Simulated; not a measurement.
**Zr2Nb: one candidate structure**

Aim: relax Zr2Nb from this start, cubic Laves (C15) type (Fd-3m, No. 227), and see where it ends.

Computed with an electronic-structure code (DFT PBE, scalar-relativistic, plane waves, PAW, unless a step's input says otherwise).

## (1) The starting structure

The structure is cubic, space group Fd-3m (No. 227). The conventional cell has a = 7.307 Å, b = 7.307 Å, c = 7.307 Å, α = 90.00°, β = 90.00°, γ = 90.00°. Around Zr (site symmetry -3m) lie 6 Zr at 2.58 Å. Around Nb (site symmetry -43m) lie 12 Zr at 3.03 Å and 4 Nb at 3.16 Å.

Coordinates:

```
Zr Nb
1.0
     0.00000    3.65369    3.65369
     3.65369    0.00000    3.65369
     3.65369    3.65369    0.00000
Zr Nb
4 2
Direct
  0.62500 0.62500 0.62500
  0.12500 0.62500 0.62500
  0.62500 0.62500 0.12500
  0.62500 0.12500 0.62500
  0.00000 0.00000 0.00000
  0.25000 0.25000 0.25000
```

## (2) Quick check of gap, pressure and forces

The input, input.yaml:

```yaml
crystal:
  lattice:
    - [0.0, 3.6536912913, 3.6536912913]
    - [3.6536912913, 0.0, 3.6536912913]
    - [3.6536912913, 3.6536912913, 0.0]
  atoms:
    - { symbol: Zr, position: [0.625, 0.625, 0.625] }
    - { symbol: Zr, position: [0.125, 0.625, 0.625] }
    - { symbol: Zr, position: [0.625, 0.625, 0.125] }
    - { symbol: Zr, position: [0.625, 0.125, 0.625] }
    - { symbol: Nb, position: [0.0, 0.0, 0.0] }
    - { symbol: Nb, position: [0.25, 0.25, 0.25] }
basis:
  ecutwfc: 420
kpoints:
  mp_grid: { grid: [4, 4, 4] }
hamiltonian:
  xc: pbe
scf:
  occupations: { method: gaussian, width: 0.1 }
  lower_state_search: "off"
output:
  forces: true
  stress: true
  eigenvalues: true
```

Launch:

```bash
$ dft run input.yaml --threads 1 --pin off --max-ram 2560MiB --backend cpu --events-out ev --progress --plain --runs-dir out
```

The program printed (excerpt; [...] marks lines left out):

```text
[...]
SCF converged after 6 iterations
Free energy (F): -25833.127371 eV
[...]
E sigma→0 (E₀):  -25833.116056 eV
Entropy (-TS):   -0.022628 eV (-3.771 meV/atom)
Fermi energy:    20.150713 eV
[...]
--- Forces (eV/Å), atoms counted from 1 ---
  atom   1  Zr     0.00000000    -0.00000000     0.00000000
  atom   2  Zr     0.00000000    -0.00000000    -0.00000000
  atom   3  Zr     0.00000000    -0.00000000    -0.00000000
  atom   4  Zr     0.00000000    -0.00000000     0.00000000
  atom   5  Nb    -0.00000000     0.00000000     0.00000000
  atom   6  Nb    -0.00000000     0.00000000    -0.00000000
[...]
--- Stress (GPa, compression-positive) ---
       48.367036       0.000000      -0.000000
        0.000000      48.367036       0.000000
       -0.000000       0.000000      48.367036
  P = ⅓ Tr σ = 48.3670 GPa (483.670 kbar)
--- Band table (eV; the first three rows and the last of 8) ---
[...]
```

Run time: 1.4 s. Hardware: 1 thread of Intel Xeon 6975P-C (Granite Rapids), shared host; peak memory 0.4 GiB.

From the probe: pressure 48.4 GPa, largest force 0.00 eV/Å, gap on this mesh none (metal). Stress or forces are large, so a loose relaxation on a coarse mesh comes first.

(Continued in part 2 of 3.)
